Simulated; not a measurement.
Consider vertical energies of changing the electron count of C2H8SSi, SMILES C[SiH](C)S (unnamed code's Python interface).

Script `ip_c2h8ssi.py`:
```python
"""Removing and adding an electron on C2H8SSi at fixed geometry."""

import dft
from ase import Atoms

config = {
    "basis": "def2-SVPD",
    "xc": "r2scan0",
}


def total_energy(molecule, charge=0, unpaired=0):
    calc = molecule.calculation().basis(gaussian=config["basis"]).functional(config["xc"])
    if charge:
        calc = calc.charge(charge)
    if unpaired:
        calc = calc.spin("collinear", total=unpaired)
    return calc.run(threads=1).report["free_energy_ev"]


def main() -> None:
    atoms = Atoms(["C", "Si", "C", "S", "H", "H", "H", "H", "H", "H", "H", "H"], positions=[
        (-0.6279, 1.0069, -1.1914),
        (-0.4442, -0.1093, 0.2156),
        (1.2629, -0.0959, 0.837),
        (-0.8432, -2.0884, -0.4355),
        (-1.7041, 1.0173, -1.5907),
        (-0.4591, 2.0989, -0.9093),
        (0.0118, 0.8026, -2.0344),
        (-1.3369, 0.253, 1.3094),
        (1.5793, 0.9139, 1.2546),
        (1.4216, -0.7971, 1.7058),
        (1.998, -0.3775, 0.0898),
        (-0.7812, -2.6796, 0.7831),
    ])
    geometry = dft.Crystal.molecule_from_ase(atoms)

    # total-energy differences at one geometry
    parent = total_energy(geometry, 0, 0)
    cation = total_energy(geometry, 1, 1)
    print(f"E(N)   = {parent:.5f} eV")
    print(f"E(N-1) = {cation:.5f} eV  (1 unpaired)")
    print(f"vertical ionisation energy {cation - parent:.3f} eV")
    anion = total_energy(geometry, -1, 1)
    print(f"E(N+1) = {anion:.5f} eV  (1 unpaired)")
    print(f"vertical electron affinity {parent - anion:.3f} eV" + ("" if anion < parent else " (unbound in this basis)"))
    print(f"fundamental gap IP - EA = {cation + anion - 2 * parent:.3f} eV")


if __name__ == "__main__":
    main()
```

What does it cost to change the electron count at this fixed geometry?

At this unrelaxed geometry removing an electron costs 9.36 eV and an added one is unbound in this basis (by 1.42 eV).

What the script printed:

```console
$ python ip_c2h8ssi.py
E(N)   = -20908.46355 eV
E(N-1) = -20899.10014 eV  (1 unpaired)
vertical ionisation energy 9.363 eV
E(N+1) = -20907.04796 eV  (1 unpaired)
vertical electron affinity -1.416 eV (unbound in this basis)
fundamental gap IP - EA = 10.779 eV
```

Total energies depend on the basis set; only differences at equal settings carry meaning. The geometry is a force-field or estimated start, not a minimum of this method, and the basis set is short of its limit. All parts are taken at fixed geometry, without zero-point energy. At an unrelaxed start these energies can be a whole eV from those at the minimum, and a small affinity can change sign. A negative electron affinity means that the anion is unbound here; its size hangs on the basis and tends to about zero as the basis grows, and so does its part in any gap built on it. Wall time of the script: 73 s on 1 thread of AMD EPYC 7B13 (Zen 3) (shared host), peak memory 0.66 GiB.
